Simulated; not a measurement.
# NaTe2: further runs on a relaxed guess

The task, for NaTe2: see how the gap depends on the functional.

Method: DFT PBE, scalar-relativistic, plane waves, PAW, unless a step names another level.

1 further run of the same task is left out (set aside as unsound or not needed).

**1. The starting structure**

The structure is tetragonal, space group P4/mmm (No. 123). Conventional cell: a = 4.497 Å, b = 4.497 Å, c = 4.989 Å, α = 90.00°, β = 90.00°, γ = 90.00°. Na (site symmetry 4/mmm) is surrounded by 8 Te at 3.36 Å. Te (site symmetry mmm) has 4 Te at 3.18 Å and 4 Na at 3.36 Å as nearest neighbours.

Coordinates:

```cif
data_structure
_symmetry_space_group_name_H-M 'P4/mmm'
_symmetry_Int_Tables_number 123
_cell_length_a 4.4968
_cell_length_b 4.4968
_cell_length_c 4.9895
_cell_angle_alpha 90.000
_cell_angle_beta 90.000
_cell_angle_gamma 90.000
_cell_volume 100.89
loop_
_atom_site_label
_atom_site_type_symbol
_atom_site_symmetry_multiplicity
_atom_site_Wyckoff_symbol
_atom_site_fract_x
_atom_site_fract_y
_atom_site_fract_z
_atom_site_occupancy
Na1 Na 1 b 0.00000 0.00000 0.50000 1
Te1 Te 2 f 0.50000 0.00000 0.00000 1
```

It is the end of an earlier relaxation with the same method, from a generated guess; it is a trial structure. At a tolerance of 0.05 Å it has space group P4/mmm (No. 123); it has 33.63 Å³/atom, an uncorrected energy of -0.46 eV/atom over the elements and, on its mesh, gap none (metal).

**2. The same geometry with r2SCAN**

input.yaml reads:

```yaml
crystal:
  lattice:
    - [4.4967667, 0.0, 0.0]
    - [0.0, 4.4967667, 0.0]
    - [0.0, 0.0, 4.9894726]
  atoms:
    - { symbol: Na, position: [0.0, 0.0, 0.5] }
    - { symbol: Te, position: [0.5, 0.0, 0.0] }
    - { symbol: Te, position: [0.0, 0.5, 0.0] }
basis:
  ecutwfc: 500
kpoints:
  mp_grid: { grid: [10, 10, 10] }
  band_path:
    path:
      - [[0.0, 0.0, 0.0], [0.0, 0.5, 0.0], [0.5, 0.5, 0.0], [0.0, 0.0, 0.0], [0.0, 0.0, 0.5], [0.0, 0.5, 0.5], [0.5, 0.5, 0.5], [0.0, 0.0, 0.5]]
      - [[0.0, 0.5, 0.0], [0.0, 0.5, 0.5]]
      - [[0.5, 0.5, 0.0], [0.5, 0.5, 0.5]]
    npoints: 14
hamiltonian:
  xc: r2scan
scf:
  occupations: { method: gaussian, width: 0.1 }
  n_extra_bands: 7
output:
  forces: true
  stress: true
  eigenvalues: true
  populations: true
  dos: { projected: true, de: 0.02, nscf_kmesh: { grid: [12, 12, 12] } }
  bader: true
  write_density: true
  write_potential: true
  elf: true
  volumetric_format: npy
```

Command:

```bash
dft run input.yaml --threads 1 --pin off --max-ram 3072MiB --backend cpu --events-out ev --progress --plain --runs-dir out
```

The program printed:

```text
Warning: RAYON_NUM_THREADS=1 ignored (pool sized by the plan → 1); use --threads N
scf.n_extra_bands = 7 over 21 filled bands (N_el = 41.0): the run solves 28 bands
Engine: dft, x86_64-unknown-linux-gnu
Pseudopotentials: kind: paw
Pseudopotential: Na, paw, valence charge 9, recommended cutoff 500 eV (meta_gga), Na.paw
Pseudopotential: Te, paw, valence charge 16, recommended cutoff 500 eV (meta_gga), Te.paw
Functional definition: r2SCAN
  parameter k0 = 0.174
  parameter k1 = 0.065
  parameter a1 = 4.9479
  exchange = r2scan_x(k0 = k0, k1 = k1, a1 = a1)
  correlation = r2scan_c
Crystal: 3 atoms, lattice volume = 100.892 Å³
Basis set: ecut = 500 eV, 2559 PW (Γ), exchange–correlation on 144×144×160 points (64 copies of the dense FFT grid, shifted against one another)
Bands: 28, of which v1, the nominal top of the filled ones, is band 21 counted from 1 (20 counted from 0)
Symmetry: 16 space group operations
Space group: P4/mmm (ITA 123), of the structure as read, at distance tolerance 4.7e-5 Å
k-points: 126 of 1000
Non-local potential: Na, projectors of the file, l = 0: 3, l = 1: 2, l = 2: 1
Non-local potential: Te, projectors of the file, l = 0: 2, l = 1: 2, l = 2: 2, l = 3: 2
PAW form: soft (Blöchl's): semilocal exchange-correlation on the pseudo side does not see the compensation charge
PAW frozen core: Na, regenerated for the run's functional (the file was generated under x = pbe(κ = 0.804, μ = 0.2195149727645171), c = pbe(β = 0.06672455060314922))
PAW frozen core: Te, regenerated for the run's functional (the file was generated under x = pbe(κ = 0.804, μ = 0.2195149727645171), c = pbe(β = 0.06672455060314922))
PAW one-centre angular grid: Na, 302 points (default); XC on 339 of its mesh's 2595 points in the sphere
PAW one-centre angular grid: Te, 590 points (default); XC on 160 Gauss nodes
Initial density: superposition of atomic densities (neutral atoms: chi_scale 0, normalization atom), corrected by the library's trained network
Initial wavefunctions: pseudopotential atomic-orbital guess
Functional: x = r2scan, c = r2scan; τ floored in thin density (d = 2e-4 eV/Å³)
SCF iter   1: F=—  HF=-15479.846987 eV  |F-HF|=—  |Δ(HF+E_count)|=         —  Δρ=4.53e-3  dr2=1.14e-2  dr2_τ=1.11e-3  ethr=1.77e-3  ⟨swp⟩=7.3  Hψ=17271  notcnv=0  defer=19
preconditioner: auto → LDOS  [metal: Δε(μ)=0.009 eV  Ē_g=10.802 eV  σ=0.100 eV  W_gap=0.05  n_scr=26 (ndim 8)  ℏωp=13.3 eV  f_vac=0.126  D(μ)=1.60/eV (n_scr^D=6)  β→1.0]
SCF iter   2: F=—  HF=-15479.865164 eV  |F-HF|=—  |Δ(HF+E_count)|=   1.82e-2  Δρ=2.84e-3  dr2=3.70e-3  dr2_τ=5.85e-5  ethr=2.79e-5  ⟨swp⟩=2.0  Hψ=7759  notcnv=0  defer=291
SCF iter   3: F=—  HF=-15479.862549 eV  |F-HF|=—  |Δ(HF+E_count)|=   2.61e-3  Δρ=3.91e-4  dr2=1.21e-4  dr2_τ=3.04e-6  ethr=9.02e-6  ⟨swp⟩=2.0  Hψ=5465  notcnv=0  defer=291
SCF iter   4: F=—  HF=-15479.862667 eV  |F-HF|=—  |Δ(HF+E_count)|=   1.18e-4  Δρ=3.71e-5  dr2=1.14e-6  dr2_τ=4.68e-8  ethr=2.95e-7  ⟨swp⟩=2.0  Hψ=5814  notcnv=0  defer=291
SCF iter   5: F=—  HF=-15479.862668 eV  |F-HF|=—  |Δ(HF+E_count)|=   1.60e-6  Δρ=9.45e-6  dr2=9.56e-8  dr2_τ=1.69e-9  ethr=2.78e-9  ⟨swp⟩=2.2  Hψ=4613  notcnv=0  defer=291
SCF iter   6: F=-15479.862668 eV  HF=-15479.862668 eV  |F-HF|=4.42e-9  |Δ(HF+E_count)|=   7.99e-8  Δρ=2.22e-6  dr2=4.37e-9  dr2_τ=1.02e-10  ethr=2.33e-10  ⟨swp⟩=11.9  Hψ=26257  notcnv=0
SCF 1 converged in 6 iterations: F = -15479.862668 eV  dr2 = 4.37e-9
NSCF: frozen V_eff on 129 k-points
NSCF: frozen V_eff on 196 k-points
SCF converged after 6 iterations
Free energy (F): -15479.862668 eV
Harris-Foulkes:  -15479.862668 eV  (|F-HF|=4.42e-9)
Internal energy: -15479.854511 eV  (E = F + TS)
E sigma→0 (E₀):  -15479.858590 eV
Entropy (-TS):   -0.008157 eV (-2.719 meV/atom)
Fermi energy:    6.049841 eV
--- Per-component energies (eV) ---
  E_band       = -835.246017
  E_kinetic    = 480.496096
  E_local      = -4301.273775  (includes V_loc(G=0)·N_el)
  E_nonlocal   = -505.078520
  E_hartree    = 2292.820546
  E_xc         = -266.638846
  E_vxc        = -278.337028  (∫ρ·V_xc dr)
  E_paw        = -9640.462373  (= ΣΔE_a)
  E_vpaw       = -835.558825  (= ΣTr[D̂ρ^β])
  E_aug_tail   = -0.000077  (compensation charges beyond the density's cutoff)
  E_vtau       = 18.863785  (kinetic-family band-sum trace: ∫τ·v_τ [+ j·A + Jᵃ·Aᵃ] dr)
  E_ewald      = -3540.261005
  E_core_change = 0.543444  (= ΣΔE_core)
  E_smearing   = -0.008157  (= −TS)
  E_closure    = -0.000000  (closes the sum)
  Σ components = -15479.862668   (vs F -15479.862668, Δ=0.00e0)
--- Forces (eV/Å), atoms counted from 1 ---
  atom   1  Na     0.00000000     0.00000000     0.00000000
  atom   2  Te    -0.00000000     0.00000000     0.00000000
  atom   3  Te     0.00000000     0.00000000     0.00000000
  max |Σ_I F_I| component: 1.56e-29 eV/Å
--- Stress (GPa, compression-positive) ---
       -0.523687       0.000000       0.000000
        0.000000      -0.523687       0.000000
        0.000000       0.000000      -0.540708
  P = ⅓ Tr σ = -0.5294 GPa (-5.294 kbar)
--- Band table (eV; the first three rows and the last of 126) ---
  k-point 0: bands = ["-48.7559", "-31.8276", "-31.7965", "-31.7572", "-31.7178", "-31.5948", "-31.5948", "-31.5763", "-31.5763", "-31.5418", "-31.5017", "-19.1650", "-19.1637", "-19.1637", "-7.0582", "-2.8998", "2.2010", "2.2010", "2.8639", "6.4184", "7.8399", "8.3525", "8.3525", "9.1554", "13.3394", "13.3794", "13.3794", "13.9758"]
  k-point 1: bands = ["-48.7559", "-31.8276", "-31.7965", "-31.7572", "-31.7178", "-31.5948", "-31.5948", "-31.5763", "-31.5763", "-31.5418", "-31.5017", "-19.1652", "-19.1636", "-19.1636", "-7.0497", "-2.8934", "2.2070", "2.2070", "2.7188", "6.3363", "8.1479", "8.3571", "8.3571", "9.1843", "12.9928", "12.9928", "13.3604", "14.2262"]
  k-point 2: bands = ["-48.7558", "-31.8276", "-31.7965", "-31.7572", "-31.7178", "-31.5949", "-31.5949", "-31.5763", "-31.5763", "-31.5417", "-31.5017", "-19.1656", "-19.1636", "-19.1636", "-7.0272", "-2.8765", "2.2230", "2.2230", "2.3871", "6.1344", "8.3693", "8.3693", "8.9565", "9.2740", "12.3935", "12.3935", "13.4176", "14.5720"]
  k-point 125: bands = ["-48.7558", "-31.7774", "-31.7774", "-31.7754", "-31.7754", "-31.5977", "-31.5957", "-31.5761", "-31.5736", "-31.5172", "-31.5172", "-19.1657", "-19.1657", "-19.1655", "-4.9701", "-4.9701", "0.4610", "0.8449", "3.8070", "3.8070", "8.5543", "9.1186", "9.8520", "10.0593", "15.1501", "15.1501", "16.4176", "16.4176"]
--- Löwdin populations: 3 sites ---
  site symbol       q [e]
     0     Na      8.3294
     1     Te     16.2826
     2     Te     16.2826
  spilling = 0.002573 (of n_electrons = 41.000000)
--- Bader charges: 3 sites ---
  site symbol  charge [e]  shift [e]
     0     Na      0.8664     0.0000
     1     Te     -0.4332     0.0000
     2     Te     -0.4332     0.0000
  estimated error of the sums over rays = 4.7e-5 e
```

It took 50 s on 1 thread of Intel Xeon 6975P-C (Granite Rapids), shared host; peak memory 0.91 GiB.

Per atom:

```tsv
atom	Löwdin electrons	Bader charge (e)	Bader volume (Å³)
Na1	8.33	+0.87	10.8
Te2	16.28	-0.43	44.3
Te3	16.28	-0.43	44.3
```

bands.tsv at the labelled points (eV, zero at the Fermi level; the bands nearest the Fermi level):

```tsv
point	band 17	band 18	band 19	band 20	band 21	band 22	band 23	band 24
Γ	-3.85	-3.85	-3.19	0.37	1.79	2.30	2.30	3.11
X	-1.92	-1.74	-1.70	-1.68	-1.61	-1.22	3.63	3.65
M	-5.74	-5.31	-1.40	-1.40	3.73	3.96	4.54	4.89
Γ	-3.85	-3.85	-3.19	0.37	1.79	2.30	2.30	3.11
Z	-4.34	-3.78	-3.78	-0.38	2.35	2.35	3.43	5.45
R	-2.80	-2.66	-1.86	-1.59	-1.46	-1.11	5.86	6.01
A	-5.59	-5.21	-2.24	-2.24	2.50	3.07	3.80	4.01
Z	-4.34	-3.78	-3.78	-0.38	2.35	2.35	3.43	5.45
X	-1.92	-1.74	-1.70	-1.68	-1.61	-1.22	3.63	3.65
R	-2.80	-2.66	-1.86	-1.59	-1.46	-1.11	5.86	6.01
M	-5.74	-5.31	-1.40	-1.40	3.73	3.96	4.54	4.89
A	-5.59	-5.21	-2.24	-2.24	2.50	3.07	3.80	4.01
```

States per cell in windows of 1 eV, from dos.tsv and pdos.tsv (zero at the Fermi level):

```csv
from,to,total,Na 3s,Te 5p
-8,-7,0.00,0.00,0.00
-7,-6,0.00,0.00,0.00
-6,-5,0.38,0.01,0.37
-5,-4,1.16,0.02,1.10
-4,-3,1.98,0.09,1.82
-3,-2,2.19,0.06,2.04
-2,-1,1.92,0.01,1.82
-1,0,1.38,0.00,1.29
0,1,0.79,0.00,0.72
1,2,0.83,0.02,0.75
2,3,1.24,0.20,0.92
3,4,1.52,0.41,0.49
4,5,1.91,0.42,0.08
5,6,1.68,0.24,0.06
```

Below -8 eV lie 32 or so more states.

Density in a lattice plane of the grid's cell (edges 4.50 and 4.99 Å, at 0.000 of the third edge), which holds Na and Te.

Values in e/Å³, 12 rows by 10 columns:
```
 0.05  0.07  0.19  0.58  3.75  8.62  3.75  0.58  0.19  0.07
 0.04  0.06  0.13  0.34  0.73  1.12  0.73  0.34  0.13  0.06
 0.05  0.04  0.07  0.16  0.28  0.35  0.28  0.16  0.07  0.04
 0.39  0.16  0.05  0.07  0.10  0.11  0.10  0.07  0.05  0.16
 8.39  2.34  0.11  0.03  0.04  0.04  0.04  0.03  0.11  2.34
19.84  6.73  0.20  0.02  0.02  0.02  0.02  0.03  0.20  6.73
 8.39  2.34  0.11  0.03  0.04  0.04  0.04  0.03  0.11  2.34
 0.39  0.16  0.05  0.07  0.10  0.11  0.10  0.07  0.05  0.16
 0.05  0.04  0.07  0.16  0.28  0.35  0.28  0.16  0.07  0.04
 0.04  0.06  0.13  0.34  0.73  1.12  0.73  0.34  0.13  0.06
 0.05  0.07  0.19  0.58  3.75  8.62  3.75  0.58  0.19  0.07
 0.06  0.08  0.22  0.75  7.91 16.94  7.91  0.75  0.22  0.08
```
Columns run along the first of these edges and rows up along the second, over one cell in 10 and 12 even steps from the bottom left corner. Atoms in the plane (fractional): Na at (0.00, 0.50), Te at (0.50, 0.00).

ELF in the same plane.

Values, 12 rows by 10 columns:
```
0.05 0.14 0.49 0.51 0.25 0.06 0.25 0.51 0.49 0.14
0.04 0.11 0.48 0.68 0.59 0.53 0.59 0.68 0.48 0.11
0.01 0.03 0.29 0.74 0.82 0.81 0.82 0.74 0.29 0.03
0.30 0.12 0.03 0.42 0.76 0.81 0.76 0.42 0.03 0.12
0.53 0.58 0.09 0.04 0.27 0.33 0.27 0.04 0.09 0.58
0.18 0.57 0.22 0.01 0.04 0.05 0.04 0.01 0.22 0.57
0.53 0.58 0.09 0.04 0.27 0.33 0.27 0.04 0.09 0.58
0.30 0.12 0.03 0.42 0.76 0.81 0.76 0.42 0.03 0.12
0.01 0.03 0.29 0.74 0.82 0.81 0.82 0.74 0.29 0.03
0.04 0.11 0.48 0.68 0.59 0.53 0.59 0.68 0.48 0.11
0.05 0.14 0.49 0.51 0.25 0.06 0.25 0.51 0.49 0.14
0.03 0.14 0.48 0.47 0.10 0.16 0.10 0.47 0.48 0.14
```
Columns run along the first of these edges and rows up along the second, over one cell in 10 and 12 even steps from the bottom left corner. Atoms in the plane (fractional): Na at (0.00, 0.50), Te at (0.50, 0.00).

Both are smooth fields of the valence electrons: close to the nuclei they are not physical.

The highest ELF values outside the cores: 0.86 beside Te, off the lines to its neighbours, 1.4 Å from Te.

**3. A further run, with the input changed**

input.yaml reads:

```yaml
crystal:
  lattice:
    - [4.4967667, 0.0, 0.0]
    - [0.0, 4.4967667, 0.0]
    - [0.0, 0.0, 4.9894726]
  atoms:
    - { symbol: Na, position: [0.0, 0.0, 0.5] }
    - { symbol: Te, position: [0.5, 0.0, 0.0] }
    - { symbol: Te, position: [0.0, 0.5, 0.0] }
basis:
  ecutwfc: 500
kpoints:
  mp_grid: { grid: [10, 10, 10] }
hamiltonian:
  xc: r2scan
scf:
  occupations: { method: tetrahedron }
  algorithm: direct_min
output:
  forces: true
  eigenvalues: true
  stress: true
```

Command:

```bash
dft run input.yaml --threads 1 --pin off --max-ram 3072MiB --backend cpu --events-out ev --progress --plain --runs-dir out
```

The program printed:

```text
Error: inconsistent input (scf.algorithm, scf.occupations.method): direct minimisation with tetrahedron occupations — the free energy that is minimised is that of smeared or fixed occupations, and a tetrahedron fill has neither; use a smearing scheme or fixed occupations, or the default algorithm without scf.convergence.dm_fallback
```

Wall time 0.02 s (1 thread of Intel Xeon 6975P-C (Granite Rapids), shared host); peak memory 0.039 GiB.

**4. What went wrong**

The program refused the input before any cycle. Its message: «inconsistent input (scf.algorithm, scf.occupations.method): direct minimisation with tetrahedron occupations — the free energy that is minimised is that of smeared or fixed occupations, and a tetrahedron fill has neither ...»

The suspect setting: scf.occupations.method is tetrahedron; scf.algorithm is direct_min. The combination asked for isn't defined or isn't served.

Remedy: delete scf.algorithm (the default then holds) and set scf.occupations.method to gaussian.

**5. The levels side by side**

```tsv
level	gap (eV)	pressure (GPa)	CPU time	against the first
PBE	0.00	0.0	30 s	× 1
r2SCAN	0.00	-0.5	50 s	× 1.7
```

All at the geometry relaxed with the first.

**6. What came out**

| quantity | value |
| --- | --- |
| gap (r2SCAN) | none (metal) |
| states at the Fermi level (r2SCAN) | 1.00 per eV per cell |
| Bader charges (r2SCAN) | Na +0.87, Te -0.43 e |

In words: All levels find a metal. At this fixed cell r2SCAN gives -0.5 GPa, so it would relax to a smaller volume. Spin-orbit coupling is left out, which matters for the bands of Te.
